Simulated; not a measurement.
This script for a test of scalar relativity of H4SeSi, SMILES [SiH3][SeH] with the program's Python interface holds a mistake.

`h4sesi_x2c.py`
```python
"""H4SeSi with and without the spin-free two-component Hamiltonian."""

import dft as az
import numpy as np


def main() -> None:
    geometry = (
        az.Crystal.molecule()
        .atom("Si", (-0.2069, -0.3029, -0.4486))
        .atom("Se", (0.8961, -0.2781, 1.5048))
        .atom("H", (-1.608, 0.3558, -0.2609))
        .atom("H", (-0.3516, -1.6264, -0.945))
        .atom("H", (0.4926, 0.5147, -1.4769))
        .atom("H", (0.8199, 1.2729, 1.5803))
    )

    model = geometry.functional("hf").forces()
    # a set contracted for a scalar-relativistic Hamiltonian goes with the relativistic run
    sets = {"none": "cc-pVTZ", "scalar": "cc-pVTZ-DK"}
    found = {kind: model.basis(gaussian=basis).pseudopotentials(relativity=kind).run(threads=1).report for kind, basis in sets.items()}
    for kind, each in found.items():
        dipole = 4.803205 * np.linalg.norm(each["charge_distribution"]["dipole_moment_e_ang"])
        print(f"{kind:7s} E = {each['free_energy_ev']:.4f} eV  dipole {dipole:.3f} D  largest force component {np.abs(each['forces_ev_ang']).max():.4f} eV/A")
    print(f"relativity lowers the total energy by {found['none']['free_energy_ev'] - found['scalar']['free_energy_ev']:.3f} eV")


if __name__ == "__main__":
    main()
```

Output of `python h4sesi_x2c.py`:
```text
Traceback (most recent call last):
  File "h4sesi_x2c.py", line 29, in <module>
    main()
    ~~~~^^
  File "h4sesi_x2c.py", line 18, in main
    model = geometry.functional("hf").forces()
            ^^^^^^^^^^^^^^^^^^^
AttributeError: 'Crystal' object has no attribute 'functional'
```

Find the fault and give the corrected script.

The fault: settings are called on the crystal, without .calculation(). The correction:

```diff
--- before
+++ after
@@ -17,3 +17,3 @@
 
-    model = geometry.functional("hf").forces()
+    model = geometry.calculation().functional("hf").forces()
     # a set contracted for a scalar-relativistic Hamiltonian goes with the relativistic run
```

The mended script runs so:

`python h4sesi_x2c.py` gives:
```text
none    E = -73230.5976 eV  dipole 0.668 D  largest force component 2.0663 eV/A
scalar  E = -74014.5940 eV  dipole 0.611 D  largest force component 2.0875 eV/A
relativity lowers the total energy by 783.996 eV
```

Caveats:
- Total energies depend on the basis set; only differences at equal settings carry meaning.
- The geometry is a force-field or estimated start, not a minimum of this method. The basis set changes with the Hamiltonian (a set recontracted for scalar relativity), and most of the change in the total lies in the cores.
- Wall time of the script: 6 s on 1 thread of Arm Neoverse V1, on a shared host, peak memory 0.32 GiB.
